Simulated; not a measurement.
# C2H5NSi: molecular dynamics, part 2 of 2

Purpose: to follow the molecule's vibrations and see whether its bonds hold. The start is relaxed first. Runs: 250 steps of 0.5 fs under a Langevin thermostat at 300 K; 250 steps of 0.5 fs under a Langevin thermostat at 1500 K. SMILES of the start: C1=N[SiH2]C1.

UKS revPBE/def2-SVP. The steps go on from the part before.

### Step 7. Run 2

250 steps of 0.5 fs under a Langevin thermostat at 1500 K, from the relaxed start.

Input file input.yaml:

```yaml
crystal:
  periodic: [false, false, false]
  atoms:
    - { symbol: C, position_ang: [0.239181, -0.895209, -0.768319] }
    - { symbol: "N", position_ang: [0.67817, 0.16568, -1.383937] }
    - { symbol: Si, position_ang: [0.137894, 1.165051, 0.049884] }
    - { symbol: C, position_ang: [-0.371026, -0.602806, 0.607759] }
    - { symbol: H, position_ang: [0.309798, -1.917062, -1.217899] }
    - { symbol: H, position_ang: [-0.955192, 2.157928, -0.241841] }
    - { symbol: H, position_ang: [1.246246, 1.85337, 0.800577] }
    - { symbol: H, position_ang: [-1.450343, -0.851773, 0.695206] }
    - { symbol: H, position_ang: [0.165272, -1.07517, 1.458561] }
magnetization:
  spin_polarized: true
basis:
  gaussian: { orbitals: def2-SVP }
hamiltonian:
  xc: revpbe
md:
  timestep: 0.5
  n_steps: 250
  ensemble: nvt_langevin
  temperature: 1500.0
  initial_velocities: maxwell_boltzmann
  seed: 801320
  friction: 0.05
```

Started as:

```
> dft run input.yaml --threads 2 --pin off --max-ram 3072MiB --backend cpu --events-out ev --progress --plain --runs-dir out
```

Standard output, cut to the lines that bear on the results:

```text
Warning: RAYON_NUM_THREADS=2 ignored (pool sized by the plan → 2); use --threads N
[...]
Functional definition: revPBE
[...]
974 factors; their error is unknown
[...]
mean field -11514.20721335 eV, -423.1393104808 hartree, gradient 5.9e-5 eV, S^2 0.000000; 0 other end points of the search recorded, 0 dependent functions left out
[...]
reference -11514.20725273 eV, -423.1393119277 hartree; 19, 19 occupied and 66, 66 virtual orbitals, 974 factors
md step     0: t =     0.00 fs  T =  1333.3 K  F+E_penalty+E_count = -11514.20721335 eV  E_kin = 1.551120 eV  (30 SCF iters)
[...]
md step    31: t =    15.50 fs  T =   739.9 K  F+E_penalty+E_count = -11513.09777309 eV  E_kin = 0.860732 eV  (33 SCF iters)
[...]
md step    62: t =    31.00 fs  T =   989.3 K  F+E_penalty+E_count = -11512.98009287 eV  E_kin = 1.150878 eV  (34 SCF iters)
[...]
md step    93: t =    46.50 fs  T =  1450.8 K  F+E_penalty+E_count = -11512.99079049 eV  E_kin = 1.687801 eV  (33 SCF iters)
[...]
md step   122: t =    61.00 fs  T =  1468.9 K  F+E_penalty+E_count = -11512.66441724 eV  E_kin = 1.708856 eV  (33 SCF iters)
md step   123: t =    61.50 fs  T =  1298.8 K  F+E_penalty+E_count = -11512.71483082 eV  E_kin = 1.510917 eV  (34 SCF iters)
```

### Step 8. The log goes on: dynamics from the start

Output, continued, cut to the lines that bear on the results:

```text
md step   124: t =    62.00 fs  T =  1504.2 K  F+E_penalty+E_count = -11512.82029471 eV  E_kin = 1.749925 eV  (34 SCF iters)
[...]
md step   155: t =    77.50 fs  T =  1224.2 K  F+E_penalty+E_count = -11513.27099577 eV  E_kin = 1.424142 eV  (33 SCF iters)
[...]
md step   186: t =    93.00 fs  T =  1591.9 K  F+E_penalty+E_count = -11513.17215099 eV  E_kin = 1.851872 eV  (34 SCF iters)
[...]
md step   217: t =   108.50 fs  T =  1374.9 K  F+E_penalty+E_count = -11512.85671738 eV  E_kin = 1.599439 eV  (33 SCF iters)
[...]
md step   248: t =   124.00 fs  T =  1105.8 K  F+E_penalty+E_count = -11511.99330457 eV  E_kin = 1.286423 eV  (35 SCF iters)
md step   249: t =   124.50 fs  T =  1021.1 K  F+E_penalty+E_count = -11511.94226280 eV  E_kin = 1.187897 eV  (35 SCF iters)
[...]
md step   250: t =   125.00 fs  T =   947.1 K  F+E_penalty+E_count = -11511.93113267 eV  E_kin = 1.101821 eV  (35 SCF iters)
Total energy: -11511.93117363 eV, -423.0556675638 hartree
Atom 0 at    -0.270235    -0.678771    -0.789127 Å, force     1.660639    -2.705422    -0.535385 eV/Å
Atom 1 at     0.901543    -0.133428    -1.115257 Å, force    -2.044835     2.698392     2.308386 eV/Å
Atom 2 at     0.053694     1.085555     0.129517 Å, force     1.405784     1.070145     0.763518 eV/Å
Atom 3 at    -0.821386    -0.694783     0.670428 Å, force     1.324192     1.622866    -0.497766 eV/Å
Atom 4 at    -0.498895    -1.317574    -1.616193 Å, force    -1.957759    -1.527635    -0.763547 eV/Å
Atom 5 at    -0.638427     2.463217    -0.548118 Å, force     0.570523    -1.992516     0.729938 eV/Å
Atom 6 at     0.953600     1.569025     1.289288 Å, force    -0.290918     0.211191    -0.380558 eV/Å
Atom 7 at    -1.963467    -0.735577     0.920098 Å, force     1.927628    -0.349538    -0.309096 eV/Å
Atom 8 at     0.075071    -1.164077     1.369437 Å, force    -2.595254     0.972516    -1.315490 eV/Å
Dipole moment:    -0.410601    -0.044335     0.254648 e Å
```

Run time: 14 min. Hardware: 2 threads of Arm Neoverse N1, shared host; peak memory 0.14 GiB.

### Step 9. What the atoms did

One step in 18; energies are changes from step 0:

| time (fs) | T (K) | potential energy change (meV/atom) |
| --- | --- | --- |
| 0.0 | 1333 | 0.0 |
| 9.0 | 1127 | 90.7 |
| 18.0 | 945 | 126.0 |
| 27.0 | 1562 | 112.5 |
| 36.0 | 825 | 110.8 |
| 45.0 | 1627 | 111.3 |
| 54.0 | 1036 | 248.3 |
| 63.0 | 1976 | 118.4 |
| 72.0 | 1635 | 130.8 |
| 81.0 | 1651 | 99.8 |
| 90.0 | 1504 | 113.8 |
| 99.0 | 956 | 146.6 |
| 108.0 | 1436 | 138.1 |
| 117.0 | 1737 | 167.1 |
| 125.0 | 947 | 252.9 |

time (fs), T (K) and a bar:
```
      0.0       1333 ##############
      5.5        821 
     11.0       1018 #####
     16.5        885 ##
     21.5        987 #####
     27.0       1562 ####################
     32.5       1037 ######
     38.0        824 
     43.5       1568 ####################
     49.0       1256 ############
     54.5        960 ####
     60.0       1832 ############################
     65.0       1922 ##############################
     70.5       1391 ################
     76.0       1191 ##########
     81.5       1451 #################
     87.0       1498 ##################
     92.5       1525 ###################
     98.0       1003 #####
    103.5       1465 ##################
    108.5       1375 ###############
    114.0       1381 ###############
    119.5       1811 ###########################
    125.0        947 ###
```

### Step 10. Snapshots as a file

Extended XYZ, with forces in eV/Å:

```xyz
9
time_fs=15.5 T=740 dE=1.1094
C     0.093   -0.875   -0.774    0.176   -1.445    0.612
N     0.600    0.137   -1.373   -0.562    2.146   -0.902
Si    0.159    1.224    0.070   -0.974   -1.477    1.437
C    -0.328   -0.611    0.728    0.964   -0.171   -0.811
H    -0.004   -1.807   -1.458    0.119    0.287    1.352
H    -0.712    2.436    0.553    0.138   -0.568   -1.155
H     1.365    1.439    0.792    1.613    0.661    0.685
H    -1.270   -1.127    0.901   -1.035    0.282    0.330
H     0.347   -0.963    1.614   -0.439    0.283   -1.549
9
time_fs=31.0 T=989 dE=1.2271
C     0.037   -0.958   -0.724    1.334    3.857   -2.369
N     0.392    0.162   -1.404   -0.578   -1.452    0.271
Si    0.136    1.180    0.168   -2.346    0.929   -2.723
C    -0.321   -0.556    0.607   -3.894   -2.139    3.357
H     0.235   -1.964   -1.089   -0.092   -0.715   -0.405
H    -0.759    2.609    0.057    1.026   -1.913    0.372
H     1.393    1.280    0.705    2.745    1.034    1.221
H    -1.422   -0.780    0.952    1.157    0.296   -0.734
H     0.198   -1.207    1.314    0.649    0.102    1.010
9
time_fs=47.0 T=1366 dE=1.3071
C     0.109   -0.847   -0.812   -0.950   -4.877    2.016
N     0.302    0.152   -1.553    0.750    2.740    1.252
Si    0.287    1.126    0.190   -4.560   -0.870   -1.101
C    -0.424   -0.711    0.736    2.721    1.953   -2.064
H     0.236   -1.985   -1.153   -0.236    1.640   -0.018
H    -0.890    2.240    0.445    0.943   -1.005   -0.525
H     1.362    1.930    0.589    2.249    0.580    0.517
H    -1.517   -0.596    0.680   -0.206   -0.343    0.495
H     0.090   -1.312    1.541   -0.711    0.181   -0.571
9
time_fs=62.5 T=1716 dE=1.2318
C     0.133   -0.901   -0.783    1.881    0.000   -2.167
N     0.480    0.239   -1.471   -0.878   -2.853    2.223
Si    0.326    1.038    0.163   -4.270    0.671   -0.618
C    -0.345   -0.665    0.637    3.779   -0.701    0.765
H     0.309   -1.988   -1.214   -0.511    1.597    0.255
H    -0.983    1.999    0.406    1.260   -0.591   -0.467
H     1.363    1.866    0.538    2.451    1.071    0.950
H    -1.339   -0.515    0.548   -4.452    0.792   -0.258
H    -0.275   -1.331    1.540    0.741    0.013   -0.684
9
time_fs=78.0 T=1123 dE=0.9451
C     0.217   -0.878   -0.829   -1.855   -4.957   -0.169
N     0.813    0.117   -1.286    1.127    3.140   -2.148
Si    0.215    1.016    0.167   -0.424    0.805    0.707
C    -0.356   -0.708    0.559   -2.314   -1.604    0.475
H     0.001   -1.898   -1.445    0.728    1.523    0.883
H    -1.035    1.941    0.252    0.669   -0.295   -0.639
H     1.282    1.685    0.852    1.035    0.710    0.756
H    -1.540   -0.587    0.364    1.839   -0.925    0.978
H    -0.033   -1.567    1.294   -0.806    1.604   -0.842
9
time_fs=94.0 T=1313 dE=1.1967
C     0.121   -0.973   -0.813   -0.562   -0.176    1.101
N     0.930   -0.078   -1.166    1.214    4.057    0.395
Si    0.108    1.099    0.288   -0.974   -2.833   -2.614
C    -0.478   -0.875    0.511   -0.923    0.901    2.920
H    -0.043   -1.708   -1.516   -0.718   -2.974   -1.905
H    -1.066    1.883   -0.554    1.380   -0.509    1.230
H     0.921    1.751    1.322    0.198    0.660    0.400
H    -1.520   -1.200    0.826    0.357    0.314   -0.873
H     0.129   -1.418    1.310    0.029    0.560   -0.653
9
time_fs=109.5 T=1430 dE=1.5039
C    -0.139   -0.908   -0.963    2.253    2.911    2.773
N     0.848    0.029   -1.023   -1.148   -1.801   -2.155
Si    0.120    1.081    0.244   -2.542   -0.212   -1.516
C    -0.653   -0.687    0.510   -3.385   -0.757    0.044
H    -0.355   -1.726   -1.683    0.119    0.192   -0.036
H    -0.817    2.131   -0.598    0.903   -1.103    0.990
H     0.681    1.870    1.335    0.816    0.228    0.588
H    -1.520   -1.240    1.162    0.458    1.495   -1.979
H     0.065   -1.180    1.083    2.526   -0.952    1.291
9
time_fs=125.0 T=947 dE=2.2761
C    -0.270   -0.679   -0.789    1.661   -2.705   -0.535
N     0.901   -0.133   -1.115   -2.045    2.698    2.308
Si    0.054    1.086    0.130    1.406    1.070    0.763
C    -0.821   -0.695    0.670    1.324    1.623   -0.498
H    -0.499   -1.318   -1.616   -1.958   -1.528   -0.763
H    -0.638    2.463   -0.548    0.571   -1.992    0.730
H     0.954    1.569    1.289   -0.291    0.211   -0.381
H    -1.964   -0.736    0.920    1.928   -0.349   -0.309
H     0.075   -1.164    1.369   -2.595    0.973   -1.315
```

Reading of run 2. Against a set 1500 K the second half averages 1386 K with a spread of 249 K. No bond forms or breaks.

### Step 11. What came out

This closing draws on all 2 parts.

| quantity | value |
| --- | --- |
| relaxation of the start | 5 moves, 0.234 eV lower |
| run 1: length | 250 steps of 0.5 fs |
| run 1: temperature, first and last step | 267 and 395 K |
| run 1: temperature, second half | mean 326 K, from 178 to 537 K |
| run 1: potential energy, second half | +29 meV/atom from this run's first step |
| run 1: bonds formed or broken | 0 |
| run 2: length | 250 steps of 0.5 fs |
| run 2: temperature, first and last step | 1333 and 947 K |
| run 2: temperature, second half | mean 1386 K, from 922 to 2180 K |
| run 2: potential energy, second half | +140 meV/atom from this run's first step |
| run 2: bonds formed or broken | 0 |

Mean temperatures of the second halves: 326 K, 1386 K. No bond formed or broke in any run. A run of 125 fs with 9 atoms shows the motion but fixes no equilibrium value. The nuclei move classically, without zero-point motion, which matters most for hydrogen.
